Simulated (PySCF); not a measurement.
# FeH4Se4−: ligand-field states, spin distribution, part 2 of 4

PySCF 2.14.0. Atoms count from 0.

## 4. Spin distribution: unrestricted DFT, spin states

Job settings and geometry (Å):

```
{"job": {"kind": "spin", "xc": "BP86"}, "charge": -1, "metal": "Fe", "open_shell": "d5"}
Fe     0.000000     0.000000     0.000000
Se     1.398518     1.398518     1.390858
H      0.224148     1.859901     2.152009
Se    -1.398518    -1.398518     1.390858
H     -0.224148    -1.859901     2.152009
Se    -1.398518     1.398518    -1.390858
H     -1.859901     0.224148    -2.152009
Se     1.398518    -1.398518    -1.390858
H      1.859901    -0.224148    -2.152009
```

Level: unrestricted DFT energies of the spin multiplicities at one geometry, beside CASSCF and NEVPT2 of the metal shell.

The log of the run:

```text
multiplicity 6
final grid: 87040 points
cycle   1  E = -10990.7655318432  dE =  3.841e+00  |g| = 3.711e+00  |ddm| = 1.994e+00
cycle   2  E = -10941.1673637180  dE =  4.960e+01  |g| = 9.796e+00  |ddm| = 1.548e+01
cycle   3  E = -10981.2546290684  dE = -4.009e+01  |g| = 4.134e+00  |ddm| = 9.036e+00
cycle   4  E = -10984.3737264883  dE = -3.119e+00  |g| = 5.930e+00  |ddm| = 1.068e+01
cycle   5  E = -10984.2367386744  dE =  1.370e-01  |g| = 5.999e+00  |ddm| = 1.271e-01
cycle   6  E = -10984.4187235827  dE = -1.820e-01  |g| = 5.962e+00  |ddm| = 1.703e-01
cycle   7  E = -10985.0460905370  dE = -6.274e-01  |g| = 5.782e+00  |ddm| = 3.130e-01
cycle   8  E = -10985.4112087600  dE = -3.651e-01  |g| = 5.682e+00  |ddm| = 1.883e-01
cycle   9  E = -10985.5072484429  dE = -9.604e-02  |g| = 5.646e+00  |ddm| = 4.086e-02
cycle  10  E = -10984.9897547927  dE =  5.175e-01  |g| = 5.841e+00  |ddm| = 1.100e+00
cycle  11  E = -10984.6962552909  dE =  2.935e-01  |g| = 5.932e+00  |ddm| = 2.532e-01
cycle  12  E = -10975.4007916104  dE =  9.295e+00  |g| = 5.850e+00  |ddm| = 1.436e+01
cycle  13  E = -10987.7352457094  dE = -1.233e+01  |g| = 4.851e+00  |ddm| = 1.430e+01
cycle  14  E = -10989.4194275402  dE = -1.684e+00  |g| = 4.255e+00  |ddm| = 1.265e+00
cycle  15  E = -10990.4819522234  dE = -1.063e+00  |g| = 3.825e+00  |ddm| = 1.153e+00
cycle  16  E = -10989.6977161351  dE =  7.842e-01  |g| = 4.151e+00  |ddm| = 1.296e+00
cycle  17  E = -10989.6971523656  dE =  5.638e-04  |g| = 4.146e+00  |ddm| = 3.739e-01
cycle  18  E = -10989.8409523228  dE = -1.438e-01  |g| = 4.066e+00  |ddm| = 1.235e-01
cycle  19  E = -10992.9489783956  dE = -3.108e+00  |g| = 2.667e+00  |ddm| = 1.180e+00
cycle  20  E = -10990.7465025151  dE =  2.202e+00  |g| = 3.548e+00  |ddm| = 1.862e+00
cycle  21  E = -10980.4874215169  dE =  1.026e+01  |g| = 4.142e+00  |ddm| = 1.192e+01
cycle  22  E = -10985.5431961106  dE = -5.056e+00  |g| = 5.509e+00  |ddm| = 1.208e+01
cycle  23  E = -10986.5212222289  dE = -9.780e-01  |g| = 5.232e+00  |ddm| = 4.304e-01
cycle  24  E = -10986.1158891868  dE =  4.053e-01  |g| = 5.384e+00  |ddm| = 1.929e-01
cycle  25  E = -10985.8887380131  dE =  2.272e-01  |g| = 5.399e+00  |ddm| = 2.872e-01
cycle  26  E = -10986.0580920981  dE = -1.694e-01  |g| = 5.375e+00  |ddm| = 2.023e-01
cycle  27  E = -10985.9968620756  dE =  6.123e-02  |g| = 5.422e+00  |ddm| = 3.786e-01
cycle  28  E = -10984.3465391250  dE =  1.650e+00  |g| = 5.891e+00  |ddm| = 2.145e+00
cycle  29  E = -10982.0882873523  dE =  2.258e+00  |g| = 6.612e+00  |ddm| = 2.089e+00
cycle  30  E = -10973.2749343160  dE =  8.813e+00  |g| = 5.854e+00  |ddm| = 1.440e+01
cycle  31  E = -10987.8732733633  dE = -1.460e+01  |g| = 4.793e+00  |ddm| = 1.425e+01
cycle  32  E = -10987.5712598530  dE =  3.020e-01  |g| = 4.946e+00  |ddm| = 3.410e-01
cycle  33  E = -10987.4136728107  dE =  1.576e-01  |g| = 4.964e+00  |ddm| = 2.259e-01
cycle  34  E = -10987.1698549985  dE =  2.438e-01  |g| = 5.055e+00  |ddm| = 9.021e-01
cycle  35  E = -10987.1675296146  dE =  2.325e-03  |g| = 5.057e+00  |ddm| = 7.696e-01
cycle  36  E = -10987.1682429035  dE = -7.133e-04  |g| = 5.030e+00  |ddm| = 2.552e-01
cycle  37  E = -10987.2186263728  dE = -5.038e-02  |g| = 5.010e+00  |ddm| = 4.634e-01
cycle  38  E = -10987.3700864842  dE = -1.515e-01  |g| = 4.877e+00  |ddm| = 1.192e+00
cycle  39  E = -10928.1626488388  dE =  5.921e+01  |g| = 1.001e+01  |ddm| = 1.712e+01
cycle  40  E = -10985.1896853433  dE = -5.703e+01  |g| = 4.481e+00  |ddm| = 1.547e+01
SCF not converged, last energy = -10985.1896853433
restart with level shift 0.25
final grid: 87040 points
cycle   1  E = -10994.6212233046  dE = -1.439e-02  |g| = 6.986e-01  |ddm| = 8.061e-01
cycle   2  E = -10994.0535673318  dE =  5.677e-01  |g| = 1.656e+00  |ddm| = 1.072e+00
cycle   3  E = -10994.6387407550  dE = -5.852e-01  |g| = 5.245e-01  |ddm| = 4.418e-01
cycle   4  E = -10994.7414685469  dE = -1.027e-01  |g| = 4.589e-02  |ddm| = 3.061e-01
cycle   5  E = -10994.7420536000  dE = -5.851e-04  |g| = 8.335e-02  |ddm| = 8.279e-02
cycle   6  E = -10994.7434503817  dE = -1.397e-03  |g| = 4.881e-02  |ddm| = 4.835e-02
cycle   7  E = -10994.7439039795  dE = -4.536e-04  |g| = 3.444e-02  |ddm| = 2.532e-02
cycle   8  E = -10994.7442116512  dE = -3.077e-04  |g| = 1.577e-02  |ddm| = 1.686e-02
cycle   9  E = -10994.7442934863  dE = -8.184e-05  |g| = 6.566e-03  |ddm| = 9.063e-03
cycle  10  E = -10994.7443106858  dE = -1.720e-05  |g| = 3.668e-03  |ddm| = 4.591e-03
cycle  11  E = -10994.7443174536  dE = -6.768e-06  |g| = 1.656e-03  |ddm| = 3.001e-03
cycle  12  E = -10994.7443199749  dE = -2.521e-06  |g| = 7.743e-04  |ddm| = 2.065e-03
cycle  13  E = -10994.7443210159  dE = -1.041e-06  |g| = 3.828e-04  |ddm| = 1.386e-03
cycle  14  E = -10994.7443212478  dE = -2.318e-07  |g| = 3.854e-04  |ddm| = 9.674e-04
level shift removed, Fock matrix diagonalised once more
converged SCF energy = -10994.7443212478
multiplicity 4
final grid: 87040 points
cycle   1  E = -10991.6773425210  dE =  2.874e+00  |g| = 3.266e+00  |ddm| = 2.014e+00
cycle   2  E = -10970.8635785214  dE =  2.081e+01  |g| = 7.347e+00  |ddm| = 8.173e+00
cycle   3  E = -10988.4110532617  dE = -1.755e+01  |g| = 4.078e+00  |ddm| = 5.768e+00
cycle   4  E = -10990.4588468813  dE = -2.048e+00  |g| = 3.862e+00  |ddm| = 5.182e+00
cycle   5  E = -10990.1791487530  dE =  2.797e-01  |g| = 3.951e+00  |ddm| = 4.747e-01
cycle   6  E = -10990.4518123422  dE = -2.727e-01  |g| = 3.883e+00  |ddm| = 5.650e-01
cycle   7  E = -10990.5124973962  dE = -6.069e-02  |g| = 3.873e+00  |ddm| = 6.355e-01
cycle   8  E = -10990.5296507732  dE = -1.715e-02  |g| = 3.901e+00  |ddm| = 9.811e-01
cycle   9  E = -10990.5668178913  dE = -3.717e-02  |g| = 3.864e+00  |ddm| = 8.377e-01
cycle  10  E = -10990.6408789589  dE = -7.406e-02  |g| = 3.780e+00  |ddm| = 1.359e+00
cycle  11  E = -10993.2236165434  dE = -2.583e+00  |g| = 2.400e+00  |ddm| = 8.097e-01
cycle  12  E = -10981.8308546341  dE =  1.139e+01  |g| = 3.920e+00  |ddm| = 7.796e+00
cycle  13  E = -10987.4393263752  dE = -5.608e+00  |g| = 4.944e+00  |ddm| = 8.001e+00
cycle  14  E = -10989.0806426718  dE = -1.641e+00  |g| = 4.288e+00  |ddm| = 1.744e+00
cycle  15  E = -10988.8251567192  dE =  2.555e-01  |g| = 4.356e+00  |ddm| = 1.631e-01
cycle  16  E = -10988.6206033347  dE =  2.046e-01  |g| = 4.471e+00  |ddm| = 1.325e-01
cycle  17  E = -10988.2363986976  dE =  3.842e-01  |g| = 4.657e+00  |ddm| = 2.239e-01
cycle  18  E = -10988.3573320117  dE = -1.209e-01  |g| = 4.580e+00  |ddm| = 2.262e-01
cycle  19  E = -10987.2267660642  dE =  1.131e+00  |g| = 4.988e+00  |ddm| = 8.627e-01
cycle  20  E = -10984.7741628594  dE =  2.453e+00  |g| = 5.943e+00  |ddm| = 1.477e+00
cycle  21  E = -10975.6299426990  dE =  9.144e+00  |g| = 5.160e+00  |ddm| = 8.263e+00
cycle  22  E = -10987.5481231599  dE = -1.192e+01  |g| = 4.797e+00  |ddm| = 8.011e+00
cycle  23  E = -10989.0213231249  dE = -1.473e+00  |g| = 4.367e+00  |ddm| = 2.839e+00
cycle  24  E = -10988.2244749892  dE =  7.968e-01  |g| = 4.706e+00  |ddm| = 1.469e+00
cycle  25  E = -10985.9413246722  dE =  2.283e+00  |g| = 5.251e+00  |ddm| = 2.007e+00
cycle  26  E = -10986.0716624133  dE = -1.303e-01  |g| = 5.245e+00  |ddm| = 1.846e+00
cycle  27  E = -10985.8538489192  dE =  2.178e-01  |g| = 5.326e+00  |ddm| = 5.115e-01
cycle  28  E = -10985.8427200431  dE =  1.113e-02  |g| = 5.324e+00  |ddm| = 3.186e-01
cycle  29  E = -10983.5940690458  dE =  2.249e+00  |g| = 5.767e+00  |ddm| = 1.891e+00
cycle  30  E = -10972.4416692366  dE =  1.115e+01  |g| = 7.016e+00  |ddm| = 9.543e+00
cycle  31  E = -10990.1856609916  dE = -1.774e+01  |g| = 3.408e+00  |ddm| = 9.040e+00
cycle  32  E = -10991.6917283665  dE = -1.506e+00  |g| = 2.414e+00  |ddm| = 4.631e+00
cycle  33  E = -10992.1168051151  dE = -4.251e-01  |g| = 2.746e+00  |ddm| = 4.584e+00
cycle  34  E = -10992.5971580211  dE = -4.804e-01  |g| = 2.665e+00  |ddm| = 1.285e+00
cycle  35  E = -10991.9864026343  dE =  6.108e-01  |g| = 2.884e+00  |ddm| = 7.870e-01
cycle  36  E = -10992.2250042531  dE = -2.386e-01  |g| = 2.697e+00  |ddm| = 4.484e-01
cycle  37  E = -10992.7379289658  dE = -5.129e-01  |g| = 2.481e+00  |ddm| = 6.526e-01
cycle  38  E = -10994.5270189643  dE = -1.789e+00  |g| = 7.510e-01  |ddm| = 1.316e+00
cycle  39  E = -10994.6118580098  dE = -8.484e-02  |g| = 4.027e-01  |ddm| = 1.540e+00
cycle  40  E = -10994.6772439130  dE = -6.539e-02  |g| = 2.508e-01  |ddm| = 1.412e+00
SCF not converged, last energy = -10994.6772439130
restart with level shift 0.25
final grid: 87040 points
cycle   1  E = -10994.6095004293  dE = -5.831e-02  |g| = 6.356e-01  |ddm| = 8.208e-01
cycle   2  E = -10993.9012059085  dE =  7.083e-01  |g| = 1.789e+00  |ddm| = 1.088e+00
cycle   3  E = -10994.5804370847  dE = -6.792e-01  |g| = 6.303e-01  |ddm| = 4.324e-01
cycle   4  E = -10994.7173725505  dE = -1.369e-01  |g| = 5.565e-02  |ddm| = 3.131e-01
cycle   5  E = -10994.7196507502  dE = -2.278e-03  |g| = 6.443e-02  |ddm| = 8.835e-02
cycle   6  E = -10994.7209000712  dE = -1.249e-03  |g| = 3.465e-02  |ddm| = 4.860e-02
cycle   7  E = -10994.7214139948  dE = -5.139e-04  |g| = 2.071e-02  |ddm| = 2.968e-02
cycle   8  E = -10994.7217225803  dE = -3.086e-04  |g| = 4.899e-03  |ddm| = 2.358e-02
cycle   9  E = -10994.7218443196  dE = -1.217e-04  |g| = 7.308e-03  |ddm| = 1.708e-02
cycle  10  E = -10994.7219363295  dE = -9.201e-05  |g| = 7.411e-03  |ddm| = 1.453e-02
...
cycle  37  E = -10994.7225472082  dE = -2.357e-06  |g| = 1.647e-03  |ddm| = 3.783e-03
cycle  38  E = -10994.7225489730  dE = -1.765e-06  |g| = 1.845e-03  |ddm| = 3.713e-03
cycle  39  E = -10994.7225506837  dE = -1.711e-06  |g| = 1.788e-03  |ddm| = 3.710e-03
cycle  40  E = -10994.7225519854  dE = -1.302e-06  |g| = 1.768e-03  |ddm| = 3.443e-03
cycle  41  E = -10994.7225525909  dE = -6.055e-07  |g| = 2.183e-03  |ddm| = 4.176e-03
cycle  42  E = -10994.7225539634  dE = -1.373e-06  |g| = 1.404e-03  |ddm| = 2.315e-03
cycle  43  E = -10994.7225547541  dE = -7.906e-07  |g| = 1.027e-03  |ddm| = 1.876e-03
cycle  44  E = -10994.7225551112  dE = -3.571e-07  |g| = 1.026e-03  |ddm| = 1.675e-03
cycle  45  E = -10994.7225554068  dE = -2.957e-07  |g| = 9.346e-04  |ddm| = 1.444e-03
level shift removed, Fock matrix diagonalised once more
converged SCF energy = -10994.7225554068
multiplicity 2
final grid: 87040 points
cycle   1  E = -10992.5987059926  dE =  1.914e+00  |g| = 2.706e+00  |ddm| = 1.922e+00
cycle   2  E = -10974.4137281542  dE =  1.818e+01  |g| = 5.950e+00  |ddm| = 7.858e+00
cycle   3  E = -10994.0498766575  dE = -1.964e+01  |g| = 1.412e+00  |ddm| = 7.739e+00
cycle   4  E = -10993.9813029434  dE =  6.857e-02  |g| = 1.094e+00  |ddm| = 2.648e+00
cycle   5  E = -10994.3657318853  dE = -3.844e-01  |g| = 8.737e-01  |ddm| = 2.792e+00
cycle   6  E = -10994.6650628165  dE = -2.993e-01  |g| = 2.244e-01  |ddm| = 8.679e-01
cycle   7  E = -10994.6436799372  dE =  2.138e-02  |g| = 3.350e-01  |ddm| = 1.357e+00
cycle   8  E = -10994.6873768968  dE = -4.370e-02  |g| = 1.576e-01  |ddm| = 1.267e+00
cycle   9  E = -10994.6970988930  dE = -9.722e-03  |g| = 8.356e-02  |ddm| = 5.689e-01
cycle  10  E = -10994.7000023804  dE = -2.903e-03  |g| = 5.771e-02  |ddm| = 5.127e-01
cycle  11  E = -10994.7022011104  dE = -2.199e-03  |g| = 2.367e-02  |ddm| = 2.024e-01
cycle  12  E = -10994.7031609225  dE = -9.598e-04  |g| = 1.734e-02  |ddm| = 9.585e-02
cycle  13  E = -10994.7036941061  dE = -5.332e-04  |g| = 1.554e-02  |ddm| = 6.454e-02
cycle  14  E = -10994.7045250717  dE = -8.310e-04  |g| = 1.549e-02  |ddm| = 1.877e-01
cycle  15  E = -10994.7045315171  dE = -6.445e-06  |g| = 1.108e-02  |ddm| = 5.318e-02
cycle  16  E = -10994.7046212941  dE = -8.978e-05  |g| = 3.271e-03  |ddm| = 3.234e-02
cycle  17  E = -10994.7046280422  dE = -6.748e-06  |g| = 1.913e-03  |ddm| = 2.441e-02
cycle  18  E = -10994.7046354891  dE = -7.447e-06  |g| = 1.397e-03  |ddm| = 1.841e-02
cycle  19  E = -10994.7046366131  dE = -1.124e-06  |g| = 5.237e-04  |ddm| = 3.729e-03
cycle  20  E = -10994.7046374230  dE = -8.099e-07  |g| = 4.228e-04  |ddm| = 3.640e-03
converged SCF energy = -10994.7046374230
```

Run time: 3.1 min. Hardware: 1 thread of Arm Neoverse V2, shared host; peak memory 1.2 GiB.

Warnings kept with the result: spin contamination in a lower multiplicity.

## 5. Spin distribution: unrestricted DFT, spin states

The job, as its differences from that of step 4:

```diff
@@ -1,2 +1,2 @@
-{"job": {"kind": "spin", "xc": "BP86"}, "charge": -1, "metal": "Fe", "open_shell": "d5"}
+{"job": {"kind": "spin", "xc": "TPSSh"}, "charge": -1, "metal": "Fe", "open_shell": "d5"}
 Fe     0.000000     0.000000     0.000000
```

Level: unrestricted DFT energies of the spin multiplicities at one geometry, beside CASSCF and NEVPT2 of the metal shell.

The log of the run:

```text
multiplicity 6
final grid: 87040 points
cycle   1  E = -10991.7504214109  dE =  1.125e+00  |g| = 2.152e+00  |ddm| = 1.312e+00
cycle   2  E = -10976.0411836795  dE =  1.571e+01  |g| = 4.948e+00  |ddm| = 1.412e+01
cycle   3  E = -10988.0097030903  dE = -1.197e+01  |g| = 4.012e+00  |ddm| = 1.419e+01
cycle   4  E = -10987.3013957769  dE =  7.083e-01  |g| = 4.333e+00  |ddm| = 1.040e+00
cycle   5  E = -10987.3096505592  dE = -8.255e-03  |g| = 4.339e+00  |ddm| = 1.028e+00
cycle   6  E = -10987.3802074431  dE = -7.056e-02  |g| = 4.322e+00  |ddm| = 1.592e-01
cycle   7  E = -10987.4443846804  dE = -6.418e-02  |g| = 4.306e+00  |ddm| = 3.930e-01
cycle   8  E = -10987.8504771489  dE = -4.061e-01  |g| = 4.198e+00  |ddm| = 3.649e-01
cycle   9  E = -10988.1540419872  dE = -3.036e-01  |g| = 4.121e+00  |ddm| = 9.714e-01
cycle  10  E = -10989.1605700427  dE = -1.007e+00  |g| = 3.888e+00  |ddm| = 1.170e+00
cycle  11  E = -10976.3611498365  dE =  1.280e+01  |g| = 4.367e+00  |ddm| = 1.459e+01
cycle  12  E = -10980.9399094175  dE = -4.579e+00  |g| = 6.125e+00  |ddm| = 1.486e+01
cycle  13  E = -10980.1690285912  dE =  7.709e-01  |g| = 6.317e+00  |ddm| = 3.170e-01
cycle  14  E = -10979.6064077872  dE =  5.626e-01  |g| = 6.476e+00  |ddm| = 2.430e-01
cycle  15  E = -10980.0333617477  dE = -4.270e-01  |g| = 6.417e+00  |ddm| = 1.243e+00
cycle  16  E = -10980.0583314506  dE = -2.497e-02  |g| = 6.411e+00  |ddm| = 2.902e-02
cycle  17  E = -10980.2618007315  dE = -2.035e-01  |g| = 6.360e+00  |ddm| = 1.565e-01
cycle  18  E = -10979.9665762574  dE =  2.952e-01  |g| = 6.444e+00  |ddm| = 2.401e-01
cycle  19  E = -10977.6196364456  dE =  2.347e+00  |g| = 7.097e+00  |ddm| = 6.744e-01
cycle  20  E = -10967.3515525324  dE =  1.027e+01  |g| = 7.906e+00  |ddm| = 1.496e+01
cycle  21  E = -10989.9137122396  dE = -2.256e+01  |g| = 3.198e+00  |ddm| = 1.458e+01
cycle  22  E = -10990.7942784776  dE = -8.806e-01  |g| = 2.648e+00  |ddm| = 2.613e+00
cycle  23  E = -10992.8511987472  dE = -2.057e+00  |g| = 6.459e-01  |ddm| = 1.969e+00
cycle  24  E = -10992.8266009831  dE =  2.460e-02  |g| = 6.375e-01  |ddm| = 4.029e-01
cycle  25  E = -10992.9630147235  dE = -1.364e-01  |g| = 9.862e-02  |ddm| = 3.254e-01
cycle  26  E = -10992.9648983127  dE = -1.884e-03  |g| = 9.344e-02  |ddm| = 1.539e-01
cycle  27  E = -10992.9667580427  dE = -1.860e-03  |g| = 5.290e-02  |ddm| = 3.859e-02
cycle  28  E = -10992.9673587770  dE = -6.007e-04  |g| = 2.707e-02  |ddm| = 1.421e-02
cycle  29  E = -10992.9675548399  dE = -1.961e-04  |g| = 1.386e-02  |ddm| = 2.564e-02
cycle  30  E = -10992.9676148203  dE = -5.998e-05  |g| = 3.022e-03  |ddm| = 6.893e-03
cycle  31  E = -10992.9676179493  dE = -3.129e-06  |g| = 5.083e-04  |ddm| = 2.349e-03
cycle  32  E = -10992.9676182111  dE = -2.618e-07  |g| = 4.627e-04  |ddm| = 1.277e-03
converged SCF energy = -10992.9676182111
multiplicity 4
final grid: 87040 points
cycle   1  E = -10992.0467052839  dE =  7.651e-01  |g| = 1.822e+00  |ddm| = 1.244e+00
cycle   2  E = -10976.8652726167  dE =  1.518e+01  |g| = 4.654e+00  |ddm| = 8.432e+00
cycle   3  E = -10988.5789346266  dE = -1.171e+01  |g| = 3.855e+00  |ddm| = 8.575e+00
cycle   4  E = -10988.8430695623  dE = -2.641e-01  |g| = 3.857e+00  |ddm| = 2.635e-01
cycle   5  E = -10990.3070443577  dE = -1.464e+00  |g| = 3.228e+00  |ddm| = 4.318e-01
cycle   6  E = -10990.4548715983  dE = -1.478e-01  |g| = 3.144e+00  |ddm| = 7.666e-02
cycle   7  E = -10992.8811515818  dE = -2.426e+00  |g| = 5.370e-01  |ddm| = 1.159e+00
cycle   8  E = -10992.6706941304  dE =  2.105e-01  |g| = 9.052e-01  |ddm| = 4.995e-01
cycle   9  E = -10992.9088993101  dE = -2.382e-01  |g| = 3.043e-01  |ddm| = 3.578e-01
cycle  10  E = -10992.9368644744  dE = -2.797e-02  |g| = 6.726e-02  |ddm| = 2.237e-01
cycle  11  E = -10992.9378075747  dE = -9.431e-04  |g| = 3.858e-02  |ddm| = 6.652e-02
cycle  12  E = -10992.9382795593  dE = -4.720e-04  |g| = 8.830e-03  |ddm| = 1.972e-02
cycle  13  E = -10992.9383401456  dE = -6.059e-05  |g| = 2.276e-03  |ddm| = 1.289e-02
cycle  14  E = -10992.9383755529  dE = -3.541e-05  |g| = 2.041e-03  |ddm| = 1.202e-02
cycle  15  E = -10992.9384233867  dE = -4.783e-05  |g| = 2.149e-03  |ddm| = 1.794e-02
cycle  16  E = -10992.9384919756  dE = -6.859e-05  |g| = 1.860e-03  |ddm| = 2.930e-02
cycle  17  E = -10992.9385874695  dE = -9.549e-05  |g| = 1.569e-03  |ddm| = 6.222e-02
cycle  18  E = -10992.9385929085  dE = -5.439e-06  |g| = 6.691e-04  |ddm| = 5.986e-03
cycle  19  E = -10992.9386061046  dE = -1.320e-05  |g| = 2.168e-03  |ddm| = 4.152e-02
cycle  20  E = -10992.9386088789  dE = -2.774e-06  |g| = 3.341e-04  |ddm| = 5.773e-03
cycle  21  E = -10992.9386090100  dE = -1.312e-07  |g| = 1.524e-04  |ddm| = 1.003e-03
converged SCF energy = -10992.9386090100
multiplicity 2
final grid: 87040 points
cycle   1  E = -10992.4120520073  dE =  3.617e-01  |g| = 1.346e+00  |ddm| = 1.155e+00
cycle   2  E = -10977.9961543032  dE =  1.442e+01  |g| = 4.273e+00  |ddm| = 8.537e+00
cycle   3  E = -10989.4069789559  dE = -1.141e+01  |g| = 3.550e+00  |ddm| = 8.683e+00
cycle   4  E = -10990.6533565720  dE = -1.246e+00  |g| = 2.974e+00  |ddm| = 4.644e-01
cycle   5  E = -10990.8723163827  dE = -2.190e-01  |g| = 2.837e+00  |ddm| = 1.338e-01
cycle   6  E = -10992.1231254705  dE = -1.251e+00  |g| = 1.764e+00  |ddm| = 1.061e+00
cycle   7  E = -10992.8104657171  dE = -6.873e-01  |g| = 6.164e-01  |ddm| = 8.160e-01
cycle   8  E = -10992.8138187321  dE = -3.353e-03  |g| = 5.800e-01  |ddm| = 3.271e-01
cycle   9  E = -10992.9037336750  dE = -8.991e-02  |g| = 1.809e-01  |ddm| = 2.518e-01
cycle  10  E = -10992.9140427457  dE = -1.031e-02  |g| = 4.879e-02  |ddm| = 1.746e-01
cycle  11  E = -10992.9147042349  dE = -6.615e-04  |g| = 3.267e-02  |ddm| = 4.738e-02
cycle  12  E = -10992.9152271223  dE = -5.229e-04  |g| = 8.353e-03  |ddm| = 2.890e-02
cycle  13  E = -10992.9158703078  dE = -6.432e-04  |g| = 7.644e-03  |ddm| = 1.162e-01
cycle  14  E = -10992.9159284776  dE = -5.817e-05  |g| = 6.236e-03  |ddm| = 4.005e-02
cycle  15  E = -10992.9159424150  dE = -1.394e-05  |g| = 1.844e-03  |ddm| = 1.963e-02
cycle  16  E = -10992.9159530428  dE = -1.063e-05  |g| = 1.145e-03  |ddm| = 8.178e-03
cycle  17  E = -10992.9159618986  dE = -8.856e-06  |g| = 8.975e-04  |ddm| = 8.570e-03
cycle  18  E = -10992.9159752606  dE = -1.336e-05  |g| = 8.528e-04  |ddm| = 1.510e-02
cycle  19  E = -10992.9159860256  dE = -1.077e-05  |g| = 7.949e-04  |ddm| = 1.300e-02
cycle  20  E = -10992.9159995646  dE = -1.354e-05  |g| = 7.220e-04  |ddm| = 1.590e-02
cycle  21  E = -10992.9160110174  dE = -1.145e-05  |g| = 7.533e-04  |ddm| = 1.369e-02
cycle  22  E = -10992.9160425080  dE = -3.149e-05  |g| = 6.773e-04  |ddm| = 4.262e-02
cycle  23  E = -10992.9160600599  dE = -1.755e-05  |g| = 8.359e-04  |ddm| = 2.918e-02
cycle  24  E = -10992.9160736709  dE = -1.361e-05  |g| = 7.147e-04  |ddm| = 2.985e-02
cycle  25  E = -10992.9160728871  dE =  7.839e-07  |g| = 2.788e-03  |ddm| = 7.502e-03
cycle  26  E = -10992.9160831512  dE = -1.026e-05  |g| = 9.650e-04  |ddm| = 2.595e-02
cycle  27  E = -10992.9160862933  dE = -3.142e-06  |g| = 9.300e-04  |ddm| = 1.648e-02
cycle  28  E = -10992.9160873623  dE = -1.069e-06  |g| = 1.360e-04  |ddm| = 1.006e-02
cycle  29  E = -10992.9160871680  dE =  1.943e-07  |g| = 6.211e-04  |ddm| = 4.654e-03
converged SCF energy = -10992.9160871680
```

Run time: 4.4 min. Hardware: 1 thread of Arm Neoverse V2, shared host; peak memory 1.1 GiB.

Warnings kept with the result: spin contamination in a lower multiplicity.

(Continued in part 3 of 4.)
